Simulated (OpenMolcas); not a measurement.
# C7H9N (2,4-Dimethylpyridine), step by step

Aim: the energy (HF/ANO-S-VDZ), then a single-point energy (CASSCF(4,4)/ANO-S-VDZ), then a single-point energy (CASPT2(4,4)/ANO-S-VDZ) of C7H9N (2,4-Dimethylpyridine). 

The results are computed with OpenMolcas 26.06.

### 1 The system as given

The species is C7H9N (17 atoms), meant as a singlet with charge 0. As SMILES, `Cc1ccnc(C)c1`. The coordinates come from a GFN2-xTB relaxation.

Some bond lengths: C1–C2 1.496 Å, C2–C3 1.392 Å, C3–C4 1.383 Å, C4–N5 1.322 Å, N5–C6 1.326 Å, C6–C7 1.497 Å, C2–C8 1.388 Å, C6–C8 1.392 Å, C1–H9 1.088 Å, C1–H10 1.087 Å, C1–H11 1.091 Å, C3–H12 1.080 Å, C4–H13 1.083 Å, C7–H14 1.089 Å, C7–H15 1.089 Å, C7–H16 1.086 Å. Some angles: C1–C2–C3 121.3°, C1–C2–C8 121.3°, C3–C2–C8 117.4°, C2–C3–C4 118.7°, C3–C4–N5 123.7°, C4–N5–C6 118.4°, N5–C6–C7 116.8°, N5–C6–C8 122.1°, C7–C6–C8 121.1°, C2–C8–C6 119.8°.

### 2 A single-point energy at HF/ANO-S-VDZ (RICD fitting) (run 1)

File mol.xyz:

```xyz
17

C      1.434510    -2.085340    -0.023320
C      0.849010    -0.708150    -0.028380
C      1.660620     0.422780    -0.041000
C      1.061860     1.669300    -0.026670
N     -0.247130     1.853400     0.000180
C     -1.034170     0.785990     0.013900
C     -2.509870     1.036430     0.048180
C     -0.523980    -0.508920    -0.000180
H      0.778660    -2.787480    -0.533120
H      2.410070    -2.093830    -0.503720
H      1.560680    -2.427260     1.004660
H      2.735870     0.329630    -0.064410
H      1.655420     2.574810    -0.037800
H     -3.009350     0.492020    -0.751450
H     -2.924320     0.699880     0.997450
H     -2.699010     2.099770    -0.062800
H     -1.198860    -1.353040     0.008490
```

File step1.inp:

```
* C7H9N Hartree-Fock
&GATEWAY
Coord=mol.xyz
Basis=ANO-S-VDZ
Group=NoSym
RICD
&SEWARD
&SCF
PrOrbitals=0
```

Launch:

```console
export MOLCAS_MEM=1860
pymolcas step1.inp > step1.log
```

The program printed:

```text
--- Start Module: gateway ---
[...]
--- Stop Module: gateway /rc=_RC_ALL_IS_WELL_ ---
--- Start Module: seward ---
[...]
      Basis functions           90
--- Stop Module: seward /rc=_RC_ALL_IS_WELL_ ---
[...]
--- Start Module: scf ---
[...]
       Convergence after  13 Iterations
[...]
::    Total SCF energy                               -324.6544145440
[...]
      Total spin, S                                     0.0000000000
[...]
      Total electronic charge=   58.000000
      Total            charge=   -0.000000
[...]
      Dipole Moment (debye):
      Origin of the operator (angstrom)=    0.0663    0.2878   -0.0059
                   X=  7.8570E-01               Y= -2.9090E+00               Z=  5.2885E-02           Total=  3.0138E+00
      Quadrupole Moment (debye*angstrom):
[...]
--- Stop Module: scf /rc=_RC_ALL_IS_WELL_ ---
[...]
```

Wall time 3.9 s (1 thread of Arm Neoverse V1, shared host); peak memory 0.083 GiB.

### 3 A single-point energy at CASSCF(4,4)/ANO-S-VDZ (RICD fitting) (run 2)

mol.xyz is that of step 2.

File step2.input:

```
&gateway
  coord=mol.xyz
  basis=ANO-S-VDZ
  group=NoSym
  ricd

&seward

&rasscf
  fileorb=$CurrDir/step1.ScfOrb
  spin=1
  nactel=4 0 0
  inactive=27
  ras2=4
  orblisting=Nothing
```

Launch:

```console
export MOLCAS_MEM=1860
pymolcas step2.input > step2.log
```

The program printed:

```text
--- Start Module: gateway ---
[...]
--- Stop Module: gateway /rc=_RC_ALL_IS_WELL_ ---
--- Start Module: seward ---
[...]
      Basis functions           90
--- Stop Module: seward /rc=_RC_ALL_IS_WELL_ ---
[...]
--- Start Module: rasscf ---
[...]
      Number of active orbitals                  4
[...]
      Spin quantum number                      0.0
[...]
      Active orbitals                            4
[...]
      Number of CSFs                            20
[...]
      Number of root(s) required                 1
[...]
      Convergence after 30 iterations
[...]
      printout of CI-coefficients larger than  0.05 for root  1
      energy=    -324.701176
      conf/sym  1111     Coeff  Weight
             1  2200  -0.96498 0.93119
             6  2020   0.13920 0.01938
            10  udud  -0.09361 0.00876
            14  0202   0.14949 0.02235
            15  uudd   0.09682 0.00937
      Natural orbitals and occupation numbers for root  1
      sym 1:   1.927149   1.933057   0.067432   0.072362
      ************************************************************************************************************************
      *                                                    Final results                                                     *
[...]
::    RASSCF root number  1 Total energy:   -324.70117649
[...]
      Total electronic charge=   58.000000
      Total            charge=   -0.000000
[...]
      Dipole Moment (debye):
      Origin of the operator (angstrom)=    0.0663    0.2878   -0.0059
                   X=  8.5807E-01               Y= -2.7337E+00               Z=  4.8270E-02           Total=  2.8656E+00
      Quadrupole Moment (debye*angstrom):
[...]
--- Stop Module: rasscf /rc=_RC_ALL_IS_WELL_ ---
[...]
```

It took 8.1 s on 1 thread of Arm Neoverse V1, shared host; peak memory 0.083 GiB.

### 4 The energy at CASPT2(4,4)/ANO-S-VDZ (RICD fitting, ipea shift 0.25 Eh, pt2 variant SS) (run 3)

mol.xyz is that of step 3.

File step3.input:

```
&GATEWAY
  COORD=mol.xyz
  BASIS=ANO-S-VDZ
  GROUP=NoSym
  RICD

&SEWARD

&RASSCF
  FILEORB=$CurrDir/step2.RasOrb
  SPIN=1
  NACTEL=4 0 0
  INACTIVE=27
  RAS2=4
  ORBLISTING=Nothing

&CASPT2
  IMAGINARY=0.2
```

Launch:

```console
export MOLCAS_MEM=1860
pymolcas step3.input > step3.log
```

The program printed:

```text
--- Start Module: gateway ---
[...]
--- Stop Module: gateway /rc=_RC_ALL_IS_WELL_ ---
[...]
      Basis functions           90
[...]
--- Start Module: rasscf ---
[...]
      Number of active orbitals                  4
[...]
      Spin quantum number                      0.0
[...]
      Active orbitals                            4
[...]
      Number of CSFs                            20
[...]
      Number of root(s) required                 1
[...]
      Convergence after  4 iterations
[...]
      printout of CI-coefficients larger than  0.05 for root  1
      energy=    -324.701176
      conf/sym  1111     Coeff  Weight
             1  2200  -0.96498 0.93119
             6  2020   0.13920 0.01938
            10  udud  -0.09361 0.00876
            14  0202   0.14949 0.02235
            15  uudd   0.09682 0.00937
      Natural orbitals and occupation numbers for root  1
      sym 1:   1.927150   1.933057   0.067431   0.072362
      ************************************************************************************************************************
      *                                                    Final results                                                     *
[...]
::    RASSCF root number  1 Total energy:   -324.70117649
[...]
      Total electronic charge=   58.000000
      Total            charge=   -0.000000
[...]
      Dipole Moment (debye):
      Origin of the operator (angstrom)=    0.0663    0.2878   -0.0059
                   X=  8.5809E-01               Y= -2.7337E+00               Z=  4.8281E-02           Total=  2.8656E+00
      Quadrupole Moment (debye*angstrom):
[...]
--- Stop Module: rasscf /rc=_RC_ALL_IS_WELL_ ---
[...]
--- Start Module: caspt2 ---
[...]
      E2 (Variational):          -0.6136388647
      Total energy:            -325.3148153591
[...]
      Reference weight:           0.80126
[...]
::    CASPT2 Root  1     Total energy:   -325.31481536
[...]
--- Stop Module: caspt2 /rc=_RC_ALL_IS_WELL_ ---
[...]
```

Wall time 5.4 s (1 thread of Arm Neoverse V1, shared host); peak memory 0.083 GiB.

### 5 Results

```
                                                    quantity          value
                           run 1, HF/ANO-S-VDZ: total energy  -324.65441 Eh
                          run 1, HF/ANO-S-VDZ: dipole moment         3.01 D
                            run 1, HF/ANO-S-VDZ: HOMO energy       -9.53 eV
                            run 1, HF/ANO-S-VDZ: LUMO energy        2.88 eV
                          run 1, HF/ANO-S-VDZ: HOMO–LUMO gap       12.41 eV
                  run 2, CASSCF(4,4)/ANO-S-VDZ: total energy  -324.70118 Eh
run 2, CASSCF(4,4)/ANO-S-VDZ: dipole moment (CASSCF density)         2.87 D
                  run 3, CASPT2(4,4)/ANO-S-VDZ: total energy  -325.31482 Eh
run 3, CASPT2(4,4)/ANO-S-VDZ: dipole moment (CASSCF density)         2.87 D
```

In words: Mulliken charges (run 1, HF/ANO-S-VDZ) run from -0.42 on C1 to +0.28 on H17. Mulliken charges (run 2, CASSCF(4,4)/ANO-S-VDZ) run from -0.42 on C1 to +0.28 on H17. Mulliken charges (run 3, CASPT2(4,4)/ANO-S-VDZ) of the CASSCF density run from -0.42 on C1 to +0.28 on H17.
